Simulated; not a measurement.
# Cd2I3: from a guess to a relaxed structure, part 2 of 3

The task: take a trial cell of Cd2I3 to zero force and stress.

DFT PBE, scalar-relativistic, plane waves, PAW. Earlier steps stand in the parts before.

**3. Coarse relaxation**

input.yaml

```yaml
crystal:
  lattice:
    - [3.82815177, 2.21018446, 3.17004932]
    - [-3.82815177, 2.21018446, 3.17004932]
    - [0.0, -4.42036891, 3.17004932]
  atoms:
    - { symbol: Cd, position: [0.25209999, 0.25209999, 0.25209999] }
    - { symbol: Cd, position: [0.74790001, 0.74790001, 0.74790001] }
    - { symbol: I, position: [0.5, 0.2449, 0.7551] }
    - { symbol: I, position: [0.7551, 0.5, 0.2449] }
    - { symbol: I, position: [0.2449, 0.7551, 0.5] }
basis:
  ecutwfc: 420
kpoints:
  mp_grid: { grid: [3, 3, 3] }
hamiltonian:
  xc: pbe
scf:
  occupations: { method: gaussian, width: 0.1 }
  lower_state_search: "off"
output:
  forces: true
  stress: true
  eigenvalues: true
relax:
  adjacent_minimum: "off"
  f_tol: 0.04
  max_steps: 70
  cell: { stress_tol: 0.4 }
```

Launch:

```sh
> dft run input.yaml --threads 1 --pin off --max-ram 2560MiB --backend cpu --events-out ev --progress --plain --runs-dir out
```

What it wrote:

```text
Warning: RAYON_NUM_THREADS=1 ignored (pool sized by the plan → 1); use --threads N
Engine: dft, x86_64-unknown-linux-gnu
Pseudopotentials: kind: paw
Pseudopotential: Cd, paw, valence charge 20, recommended cutoff 420 eV (normal), Cd.paw
Pseudopotential: I, paw, valence charge 17, recommended cutoff 420 eV (normal), I.paw
Functional definition: PBE
  parameter kappa = 0.804
  parameter beta = 0.06672455060314922
  exchange = pbe_x(kappa = kappa, mu = beta*pi^2/3)
  correlation = pbe_c(beta = beta)
Crystal: 5 atoms, lattice volume = 160.929 Å³
Basis set: ecut = 420 eV, 3125 PW (Γ), exchange–correlation on 80×80×80 points (8 copies of the dense FFT grid, shifted against one another)
Bands: 55, of which v1, the nominal top of the filled ones, is band 46 counted from 1 (45 counted from 0)
Symmetry: 6 space group operations
Space group: R32 (ITA 155), of the structure as read, at distance tolerance 5.4e-5 Å
k-points: 6 of 27 (time reversal used)
Non-local potential: Cd, projectors of the file, l = 0: 3, l = 1: 2, l = 2: 2, l = 3: 1
Non-local potential: I, projectors of the file, l = 0: 2, l = 1: 2, l = 2: 2, l = 3: 2
PAW form: soft (Blöchl's): semilocal exchange-correlation on the pseudo side does not see the compensation charge
PAW one-centre angular grid: Cd, 590 points (default); XC on 64 Gauss nodes
PAW one-centre angular grid: I, 590 points (default); XC on 64 Gauss nodes
Initial density: superposition of atomic densities (neutral atoms: chi_scale 0, normalization atom), corrected by the library's trained network
Initial wavefunctions: pseudopotential atomic-orbital guess
Functional: x = pbe(κ = 0.804, μ = 0.2195149727645171), c = pbe(β = 0.06672455060314922)
SCF iter   1: F=—  HF=-39047.125480 eV  |F-HF|=—  |Δ(HF+E_count)|=         —  Δρ=3.17e-3  dr2=2.96e-2  ethr=1.77e-3  ⟨swp⟩=9.3  Hψ=1417  notcnv=0  defer=2
preconditioner: auto → LDOS  [insulator: Δε(μ)=0.169 eV  Ē_g=11.362 eV  σ=0.100 eV  W_gap=0.69  n_scr=32 (ndim 8)  ℏωp=19.6 eV  f_vac=0.163  D(μ)=3.46/eV (n_scr^D=18)  ε∞_Penn≈4.0  β→1.0]
SCF iter   2: F=—  HF=-39047.117715 eV  |F-HF|=—  |Δ(HF+E_count)|=   7.77e-3  Δρ=1.46e-3  dr2=6.10e-3  ethr=3.26e-5  ⟨swp⟩=2.0  Hψ=520  notcnv=0  defer=6
SCF iter   3: F=—  HF=-39047.117277 eV  |F-HF|=—  |Δ(HF+E_count)|=   4.38e-4  Δρ=1.00e-3  dr2=2.49e-3  ethr=6.70e-6  ⟨swp⟩=2.0  Hψ=539  notcnv=0  defer=6
SCF iter   4: F=—  HF=-39047.116584 eV  |F-HF|=—  |Δ(HF+E_count)|=   6.93e-4  Δρ=4.91e-4  dr2=4.50e-4  ethr=2.74e-6  ⟨swp⟩=2.0  Hψ=539  notcnv=0  defer=6
SCF iter   5: F=—  HF=-39047.116432 eV  |F-HF|=—  |Δ(HF+E_count)|=   1.52e-4  Δρ=1.00e-4  dr2=1.82e-5  ethr=4.95e-7  ⟨swp⟩=2.0  Hψ=539  notcnv=0  defer=6
SCF iter   6: F=—  HF=-39047.116487 eV  |F-HF|=—  |Δ(HF+E_count)|=   5.46e-5  Δρ=3.74e-5  dr2=1.81e-6  ethr=2.01e-8  ⟨swp⟩=2.0  Hψ=541  notcnv=0  defer=6
SCF iter   7: F=—  HF=-39047.116487 eV  |F-HF|=—  |Δ(HF+E_count)|=   3.17e-7  Δρ=8.76e-6  dr2=1.12e-7  ethr=1.99e-9  ⟨swp⟩=2.0  Hψ=575  notcnv=0  defer=6
SCF iter   8: F=-39047.116487 eV  HF=-39047.116487 eV  |F-HF|=3.74e-9  |Δ(HF+E_count)|=   3.75e-8  Δρ=3.36e-6  dr2=1.45e-8  ethr=1.10e-10  ⟨swp⟩=11.3  Hψ=1488  notcnv=0
SCF 1 converged in 8 iterations: F = -39047.116487 eV  dr2 = 1.45e-8
relax step   1: F+E_penalty+E_count = -39047.11648722 eV  Δ(F+E_penalty+E_count) = +0.000e0 eV  max|allowed force component| = 6.506e-1 eV/Å  Δτ_max = 0.0000 Å  P = +9.019 GPa  Ω = 160.929 Å³  (8 SCF iters, dr2 threshold 1.00e-7 eV, accepted)
Crystal: 5 atoms, lattice volume = 176.794 Å³
Basis set: ecut = 420 eV, 3455 PW (Γ), exchange–correlation on 80×80×80 points (8 copies of the dense FFT grid, shifted against one another)
Initial density: handed on by an earlier stage of this run
Initial wavefunctions: those handed on with the density
iter 1 solved again at ethr=1.45e-4 eV; its pass at ethr=3.10e-3 eV (dr2=1.32e-1 eV) is discarded
SCF iter   1: F=—  HF=-39047.978732 eV  |F-HF|=—  |Δ(HF+E_count)|=         —  Δρ=5.43e-3  dr2=1.32e-1  ethr=1.45e-4  ⟨swp⟩=1.7  Hψ=1821  notcnv=0
preconditioner: auto → LDOS  [insulator: Δε(μ)=0.191 eV  Ē_g=11.006 eV  σ=0.100 eV  W_gap=0.80  n_scr=32 (ndim 8)  ℏωp=18.7 eV  f_vac=0.184  D(μ)=3.52/eV (n_scr^D=20)  ε∞_Penn≈3.9  β→1.0]
SCF iter   2: F=—  HF=-39047.948304 eV  |F-HF|=—  |Δ(HF+E_count)|=   3.04e-2  Δρ=4.94e-3  dr2=4.14e-2  ethr=1.45e-4  ⟨swp⟩=2.7  Hψ=630  notcnv=0
SCF iter   3: F=—  HF=-39047.939180 eV  |F-HF|=—  |Δ(HF+E_count)|=   9.12e-3  Δρ=2.12e-3  dr2=1.49e-2  ethr=4.55e-5  ⟨swp⟩=2.0  Hψ=635  notcnv=0  defer=2
SCF iter   4: F=—  HF=-39047.935618 eV  |F-HF|=—  |Δ(HF+E_count)|=   3.56e-3  Δρ=9.04e-4  dr2=3.36e-3  ethr=1.64e-5  ⟨swp⟩=2.7  Hψ=549  notcnv=0  defer=2
SCF iter   5: F=—  HF=-39047.934586 eV  |F-HF|=—  |Δ(HF+E_count)|=   1.03e-3  Δρ=2.43e-4  dr2=2.10e-4  ethr=3.69e-6  ⟨swp⟩=3.0  Hψ=559  notcnv=0  defer=2
SCF iter   6: F=—  HF=-39047.934582 eV  |F-HF|=—  |Δ(HF+E_count)|=   3.33e-6  Δρ=5.07e-5  dr2=4.31e-6  ethr=2.30e-7  ⟨swp⟩=2.0  Hψ=440  notcnv=0  defer=2
SCF iter   7: F=-39047.934584 eV  HF=-39047.934584 eV  |F-HF|=1.32e-7  |Δ(HF+E_count)|=   1.61e-6  Δρ=1.42e-5  dr2=3.96e-7  ethr=5.49e-10  ⟨swp⟩=9.3  Hψ=1856  notcnv=0
SCF 2 converged in 7 iterations: F = -39047.934584 eV  dr2 = 3.96e-7
relax step   2: F+E_penalty+E_count = -39047.93458376 eV  Δ(F+E_penalty+E_count) = -8.181e-1 eV  max|allowed force component| = 2.634e-1 eV/Å  Δτ_max = 0.0527 Å  P = +4.261 GPa  Ω = 176.794 Å³  energy of the carried Pulay correction = -2.983e-3 eV  (7 SCF iters, dr2 threshold 5.00e-7 eV, accepted)
Crystal: 5 atoms, lattice volume = 187.202 Å³
Basis set: ecut = 420 eV, 3647 PW (Γ), exchange–correlation on 80×80×80 points (8 copies of the dense FFT grid, shifted against one another)
iter 1 solved again at ethr=1.08e-4 eV; its pass at ethr=3.10e-3 eV (dr2=9.83e-2 eV) is discarded
SCF iter   1: F=—  HF=-39048.356324 eV  |F-HF|=—  |Δ(HF+E_count)|=         —  Δρ=5.47e-3  dr2=9.82e-2  ethr=1.08e-4  ⟨swp⟩=1.7  Hψ=1763  notcnv=0
preconditioner: auto → LDOS  [insulator: Δε(μ)=0.140 eV  Ē_g=10.929 eV  σ=0.100 eV  W_gap=0.65  n_scr=44 (ndim 8)  ℏωp=18.2 eV  f_vac=0.196  D(μ)=4.05/eV (n_scr^D=26)  ε∞_Penn≈3.8  β→1.0]
SCF iter   2: F=—  HF=-39048.347552 eV  |F-HF|=—  |Δ(HF+E_count)|=   8.77e-3  Δρ=5.32e-3  dr2=7.43e-2  ethr=1.08e-4  ⟨swp⟩=2.7  Hψ=669  notcnv=0
SCF iter   3: F=—  HF=-39048.326753 eV  |F-HF|=—  |Δ(HF+E_count)|=   2.08e-2  Δρ=1.03e-3  dr2=5.41e-3  ethr=8.16e-5  ⟨swp⟩=2.0  Hψ=632  notcnv=0  defer=3
SCF iter   4: F=—  HF=-39048.325272 eV  |F-HF|=—  |Δ(HF+E_count)|=   1.48e-3  Δρ=5.00e-4  dr2=7.78e-4  ethr=5.95e-6  ⟨swp⟩=3.0  Hψ=559  notcnv=0  defer=3
SCF iter   5: F=—  HF=-39048.325045 eV  |F-HF|=—  |Δ(HF+E_count)|=   2.26e-4  Δρ=2.04e-4  dr2=9.00e-5  ethr=8.55e-7  ⟨swp⟩=2.0  Hψ=549  notcnv=0  defer=3
SCF iter   6: F=—  HF=-39048.325055 eV  |F-HF|=—  |Δ(HF+E_count)|=   9.79e-6  Δρ=4.00e-5  dr2=2.03e-6  ethr=9.89e-8  ⟨swp⟩=2.0  Hψ=550  notcnv=0  defer=3
SCF iter   7: F=-39048.325057 eV  HF=-39048.325057 eV  |F-HF|=7.74e-8  |Δ(HF+E_count)|=   1.72e-6  Δρ=1.23e-5  dr2=2.23e-7  ethr=5.49e-10  ⟨swp⟩=9.8  Hψ=1582  notcnv=0
SCF 3 converged in 7 iterations: F = -39048.325057 eV  dr2 = 2.23e-7
relax step   3: F+E_penalty+E_count = -39048.32505686 eV  Δ(F+E_penalty+E_count) = -3.905e-1 eV  max|allowed force component| = 2.633e-1 eV/Å  Δτ_max = 0.0467 Å  P = +2.230 GPa  Ω = 187.202 Å³  energy of the carried Pulay correction = -4.793e-3 eV  (7 SCF iters, dr2 threshold 5.00e-7 eV, accepted)
[... from here on, the SCF cycles and remarks between the steps are left out ...]
relax step   4: F+E_penalty+E_count = -39048.59881487 eV  Δ(F+E_penalty+E_count) = -2.738e-1 eV  max|allowed force component| = 2.721e-1 eV/Å  Δτ_max = 0.0721 Å  P = +0.819 GPa  Ω = 195.742 Å³  energy of the carried Pulay correction = -6.199e-3 eV  (8 SCF iters, dr2 threshold 5.00e-7 eV, accepted)
relax step   5: F+E_penalty+E_count = -39048.88230324 eV  Δ(F+E_penalty+E_count) = -2.835e-1 eV  max|allowed force component| = 1.676e-1 eV/Å  Δτ_max = 0.1913 Å  P = +0.248 GPa  Ω = 194.941 Å³  energy of the carried Pulay correction = -6.070e-3 eV  (9 SCF iters, dr2 threshold 5.00e-7 eV, accepted)
relax step   6: F+E_penalty+E_count = -39048.94884020 eV  Δ(F+E_penalty+E_count) = -6.654e-2 eV  max|allowed force component| = 2.564e-1 eV/Å  Δτ_max = 0.1956 Å  P = -0.293 GPa  Ω = 193.965 Å³  energy of the carried Pulay correction = -5.912e-3 eV  (8 SCF iters, dr2 threshold 5.00e-7 eV, accepted)
relax step   7: F+E_penalty+E_count = -39048.98288045 eV  Δ(F+E_penalty+E_count) = -3.404e-2 eV  max|allowed force component| = 2.343e-1 eV/Å  Δτ_max = 0.0430 Å  P = -0.334 GPa  Ω = 192.558 Å³  energy of the carried Pulay correction = -5.683e-3 eV  (6 SCF iters, dr2 threshold 5.00e-7 eV, accepted)
relax step   8: F+E_penalty+E_count = -39049.07297953 eV  Δ(F+E_penalty+E_count) = -9.010e-2 eV  max|allowed force component| = 9.385e-2 eV/Å  Δτ_max = 0.1951 Å  P = +0.141 GPa  Ω = 185.041 Å³  energy of the carried Pulay correction = -4.426e-3 eV  (7 SCF iters, dr2 threshold 5.00e-7 eV, accepted)
relax step   9: F+E_penalty+E_count = -39049.07804280 eV  Δ(F+E_penalty+E_count) = -5.063e-3 eV  max|allowed force component| = 7.266e-2 eV/Å  Δτ_max = 0.1256 Å  P = +0.005 GPa  Ω = 184.366 Å³  energy of the carried Pulay correction = -4.310e-3 eV  (7 SCF iters, dr2 threshold 5.00e-7 eV, accepted)
relax step  10: F+E_penalty+E_count = -39049.08106813 eV  Δ(F+E_penalty+E_count) = -3.025e-3 eV  max|allowed force component| = 1.551e-2 eV/Å  Δτ_max = 0.0338 Å  P = -0.265 GPa  Ω = 184.372 Å³  energy of the carried Pulay correction = -4.311e-3 eV  (6 SCF iters, dr2 threshold 3.30e-7 eV, accepted)
relax step  11: F+E_penalty+E_count = -39049.08401800 eV  Δ(F+E_penalty+E_count) = -2.950e-3 eV  max|allowed force component| = 6.157e-3 eV/Å  Δτ_max = 0.0167 Å  P = +0.030 GPa  Ω = 183.740 Å³  energy of the carried Pulay correction = -4.203e-3 eV  (5 SCF iters, dr2 threshold 5.00e-7 eV, accepted)
relax step  12: F+E_penalty+E_count = -39049.16669255 eV  Δ(F+E_penalty+E_count) = -8.267e-2 eV  max|allowed force component| = 5.727e-3 eV/Å  Δτ_max = 0.0000 Å  P = +0.835 GPa  Ω = 183.740 Å³  stress off target by 2.19e0 GPa  SCF on the basis re-selected at this cell (its energy is not comparable with the rows above)  (7 SCF iters)
relax step  13: F+E_penalty+E_count = -39049.19690944 eV  Δ(F+E_penalty+E_count) = -3.022e-2 eV  max|allowed force component| = 2.520e-2 eV/Å  Δτ_max = 0.0111 Å  P = +0.311 GPa  Ω = 186.177 Å³  energy of the carried Pulay correction = -4.050e-4 eV  (5 SCF iters, dr2 threshold 5.00e-7 eV, accepted)
relax step  14: F+E_penalty+E_count = -39049.20532794 eV  Δ(F+E_penalty+E_count) = -8.419e-3 eV  max|allowed force component| = 1.003e-2 eV/Å  Δτ_max = 0.0086 Å  P = +0.004 GPa  Ω = 187.858 Å³  energy of the carried Pulay correction = -6.816e-4 eV  (5 SCF iters, dr2 threshold 5.00e-7 eV, accepted)
iter 1 solved again at ethr=4.09e-7 eV; its pass at ethr=3.10e-3 eV (dr2=3.72e-4 eV) is discarded
SCF iter   1: F=—  HF=-39049.187692 eV  |F-HF|=—  |Δ(HF+E_count)|=         —  Δρ=5.41e-4  dr2=1.60e-5  ethr=4.09e-7  ⟨swp⟩=3.0  Hψ=2202  notcnv=0
preconditioner: auto → LDOS  [insulator: Δε(μ)=0.186 eV  Ē_g=11.104 eV  σ=0.100 eV  W_gap=0.81  n_scr=50 (ndim 8)  ℏωp=18.2 eV  f_vac=0.161  D(μ)=1.57/eV (n_scr^D=6)  ε∞_Penn≈3.7  β→1.0]
SCF iter   2: F=—  HF=-39049.205938 eV  |F-HF|=—  |Δ(HF+E_count)|=   1.82e-2  Δρ=3.62e-5  dr2=5.67e-6  ethr=1.76e-8  ⟨swp⟩=3.0  Hψ=504  notcnv=0
SCF iter   3: F=—  HF=-39049.205921 eV  |F-HF|=—  |Δ(HF+E_count)|=   1.72e-5  Δρ=2.13e-5  dr2=7.59e-7  ethr=6.23e-9  ⟨swp⟩=2.0  Hψ=557  notcnv=0
SCF iter   4: F=—  HF=-39049.205934 eV  |F-HF|=—  |Δ(HF+E_count)|=   1.27e-5  Δρ=1.08e-5  dr2=2.94e-7  ethr=8.34e-10  ⟨swp⟩=2.0  Hψ=558  notcnv=0
SCF iter   5: F=—  HF=-39049.205935 eV  |F-HF|=—  |Δ(HF+E_count)|=   9.23e-7  Δρ=2.62e-6  dr2=1.88e-8  ethr=3.23e-10  ⟨swp⟩=2.0  Hψ=556  notcnv=0
SCF iter   6: F=-39049.205935 eV  HF=-39049.205935 eV  |F-HF|=9.75e-10  |Δ(HF+E_count)|=   5.73e-8  Δρ=6.02e-7  dr2=6.76e-10  ethr=3.52e-12  ⟨swp⟩=6.0  Hψ=1602  notcnv=0
SCF 15 converged in 6 iterations: F = -39049.205935 eV  dr2 = 6.76e-10
relax step  15: F+E_penalty+E_count = -39049.20593478 eV  Δ(F+E_penalty+E_count) = -6.068e-4 eV  max|allowed force component| = 9.885e-3 eV/Å  Δτ_max = 0.0000 Å  P = +0.001 GPa  Ω = 187.858 Å³  stress off target by 1.91e-2 GPa  SCF on the basis re-selected at this cell (its energy is not comparable with the rows above)  (6 SCF iters)
basis re-selected at this cell: Δ(F+E_penalty+E_count) = -6.068e-4 eV, ΔP = -0.003 GPa vs the last step (what re-selecting the basis moved, of the pressure what is left beyond the Pulay correction that the steps carried, after the strain that the cell walked since its last selection, with what the two solves' SCF thresholds leave and, on support functions, any second-order correction that the steps lacked; it is no measure of the basis error at this ecutwfc). This SCF's stress stands 1.91e-2 GPa from its target on what of the cell is left free (relax.cell.stress_tol is 4.00e-1 GPa) and its largest allowed force component is 9.88e-3 eV/Å (relax.f_tol is 4.00e-2 eV/Å): within both
SCF converged after 6 iterations
Free energy (F): -39049.205935 eV
Harris-Foulkes:  -39049.205935 eV  (|F-HF|=9.75e-10)
Internal energy: -39049.198071 eV  (E = F + TS)
E sigma→0 (E₀):  -39049.202003 eV
Entropy (-TS):   -0.007864 eV (-1.573 meV/atom)
Fermi energy:    7.280745 eV
--- Per-component energies (eV) ---
  E_band       = -2200.792178
  E_kinetic    = 1574.380207
  E_local      = -14270.397832  (includes V_loc(G=0)·N_el)
  E_nonlocal   = -205.698626
  E_hartree    = 6928.874264
  E_xc         = -735.114855
  E_vxc        = -825.470742  (∫ρ·V_xc dr)
  E_paw        = -22615.903029  (= ΣΔE_a)
  E_vpaw       = -2331.353038  (= ΣTr[D̂ρ^β])
  E_aug_tail   = -0.000060  (compensation charges beyond the density's cutoff)
  E_ewald      = -9725.338141
  E_smearing   = -0.007864  (= −TS)
  E_closure    = 0.000000  (closes the sum)
  Σ components = -39049.205935   (vs F -39049.205935, Δ=0.00e0)
--- Forces (eV/Å), atoms counted from 1 ---
  atom   1  Cd    -0.00000000    -0.00000000    -0.00072335
  atom   2  Cd    -0.00000000     0.00000000     0.00072335
  atom   3  I      0.00494238    -0.00856045     0.00000000
  atom   4  I      0.00494238     0.00856045    -0.00000000
  atom   5  I     -0.00988475     0.00000000     0.00000000
  max |Σ_I F_I| component: 6.94e-17 eV/Å
--- Stress (GPa, compression-positive) ---
       -0.007704      -0.000000      -0.000000
       -0.000000      -0.007704       0.000000
       -0.000000       0.000000       0.019086
  P = ⅓ Tr σ = 0.0012 GPa (0.012 kbar)
--- Band table (eV; the first three rows and the last of 6) ---
  k-point 0: bands = ["-95.7288", "-95.7287", "-56.8023", "-56.8023", "-56.8022", "-56.8022", "-56.7818", "-56.7817", "-38.2814", "-38.2809", "-38.2809", "-38.2775", "-38.2775", "-38.2775", "-38.2037", "-38.2028", "-38.2028", "-38.1680", "-38.1680", "-38.1680", "-38.1516", "-38.1516", "-38.1516", "-6.3057", "-5.6298", "-5.6298", "-1.7274", "-1.7274", "-1.6846", "-1.6846", "-1.6563", "-1.6357", "-1.6357", "-1.5455", "-1.4805", "-1.4805", "2.9824", "3.0041", "3.5231", "3.5231", "4.0810", "4.0810", "4.8961", "5.2829", "5.2829", "5.6908", "6.9337", "9.7512", "9.7512", "11.4276", "12.2479", "12.5349", "12.5349", "12.9255", "13.5954"]
  k-point 1: bands = ["-95.7288", "-95.7287", "-56.8023", "-56.8023", "-56.8023", "-56.8022", "-56.7818", "-56.7817", "-38.2813", "-38.2811", "-38.2808", "-38.2775", "-38.2775", "-38.2774", "-38.2035", "-38.2032", "-38.2026", "-38.1681", "-38.1680", "-38.1679", "-38.1517", "-38.1515", "-38.1515", "-6.1398", "-5.8074", "-5.5964", "-1.7347", "-1.7123", "-1.6810", "-1.6704", "-1.6480", "-1.6279", "-1.6164", "-1.5583", "-1.5416", "-1.5010", "2.4908", "2.9074", "3.1281", "3.9051", "4.1170", "4.2557", "4.7570", "4.9628", "5.0286", "6.7305", "7.7326", "9.9712", "10.7844", "11.2663", "11.9777", "12.2810", "12.4527", "12.9435", "13.1748"]
  k-point 2: bands = ["-95.7288", "-95.7287", "-56.8024", "-56.8023", "-56.8023", "-56.8022", "-56.7818", "-56.7817", "-38.2813", "-38.2811", "-38.2808", "-38.2775", "-38.2775", "-38.2774", "-38.2034", "-38.2032", "-38.2026", "-38.1681", "-38.1680", "-38.1679", "-38.1516", "-38.1516", "-38.1515", "-6.0291", "-5.8363", "-5.6353", "-1.7419", "-1.7028", "-1.6836", "-1.6620", "-1.6455", "-1.6234", "-1.6138", "-1.5639", "-1.5555", "-1.5178", "1.8703", "2.5235", "3.3442", "3.8361", "4.1629", "4.3699", "4.8763", "5.1292", "5.2546", "7.1950", "8.2326", "9.8753", "10.4722", "11.7960", "11.9095", "12.5256", "12.7662", "12.8275", "13.6829"]
  k-point 5: bands = ["-95.7288", "-95.7287", "-56.8023", "-56.8023", "-56.8022", "-56.8022", "-56.7818", "-56.7816", "-38.2813", "-38.2811", "-38.2808", "-38.2775", "-38.2775", "-38.2774", "-38.2035", "-38.2031", "-38.2027", "-38.1681", "-38.1680", "-38.1679", "-38.1516", "-38.1516", "-38.1515", "-5.9013", "-5.7968", "-5.7563", "-1.7235", "-1.6922", "-1.6736", "-1.6642", "-1.6565", "-1.6295", "-1.6150", "-1.5875", "-1.5605", "-1.5336", "1.5560", "2.1086", "3.2359", "4.0342", "4.2983", "4.5652", "4.7041", "5.1515", "5.4367", "8.0259", "8.4931", "10.1875", "10.9478", "11.2707", "11.6974", "12.4983", "13.0224", "13.1685", "13.6444"]
--- Relaxed structure (13 steps of the walk, 13 accepted, 2 SCFs on fresh bases) ---
  F+E_penalty+E_count = -39049.20593478 eV   max|allowed force component| = 9.885e-3 eV/Å   (the final SCF, on the basis selected at the relaxed cell)
  cell:  # Å, volume = 187.8583 Å³
    - [3.6878296644760558, 2.12916945160717, 3.9874748558673843]
    - [-3.6878296644760558, 2.12916945160717, 3.9874748558673847]
    - [-3.1946904198750265e-17, -4.258338896925045, 3.9874748592256433]
  atoms:
    - { symbol: Cd, position: [0.33021379135414564, 0.33021379135414564, 0.3302137913541457] }
    - { symbol: Cd, position: [0.6697862086458539, 0.6697862086458539, 0.669786208645854] }
    - { symbol: I, position: [0.5, 0.17062547928833988, 0.8293745207116601] }
    - { symbol: I, position: [0.8293745207116598, 0.4999999999999997, 0.17062547928833965] }
    - { symbol: I, position: [0.17062547928833977, 0.8293745207116601, 0.5] }
```

Run time: 48 s. Hardware: 1 thread of AMD EPYC 9R14 (Zen 4), shared host; peak memory 0.47 GiB.

The steps of the relaxation:

```
step  E - E(step 1) (eV/cell)  largest force component (eV/Å)  pressure (GPa)  volume (Å³)
   1                   0.0000                          0.6506            9.02       160.93
   2                  -0.8181                          0.2634            4.26       176.79
   3                  -1.2086                          0.2633            2.23       187.20
   4                  -1.4823                          0.2721            0.82       195.74
   5                  -1.7658                          0.1676            0.25       194.94
   6                  -1.8324                          0.2564           -0.29       193.96
   7                  -1.8664                          0.2343           -0.33       192.56
   8                  -1.9565                          0.0938            0.14       185.04
   9                  -1.9616                          0.0727            0.01       184.37
  10                  -1.9646                          0.0155           -0.27       184.37
  11                  -1.9675                          0.0062            0.03       183.74
  12                  -2.0502                          0.0057            0.84       183.74
  13                  -2.0804                          0.0252            0.31       186.18
  14                  -2.0888                          0.0100            0.00       187.86
  15                  -2.0894                          0.0099            0.00       187.86
```

Step 1 is the start. Steps 12, 15 each repeat the geometry before them on a plane-wave basis chosen anew, so the energy can jump there without any move.

Lengths and angles in the start's conventional setting:

|  | before | after | change |
| --- | --- | --- | --- |
| a (Å) | 7.656 | 7.376 | -3.7 % |
| b (Å) | 7.656 | 7.376 | -3.7 % |
| c (Å) | 9.510 | 11.962 | +25.8 % |
| volume (Å³/atom) | 32.19 | 37.57 | +16.7 % |
| shortest distance (Å) | 3.010 | 3.154 | +4.8 % |
| space group (0.01 Å) | R32 | R32 | same |

Forces and stress were held to the start's 6 operations: a distortion of lower symmetry was not tested.

(Part 2 of 3 ends here.)
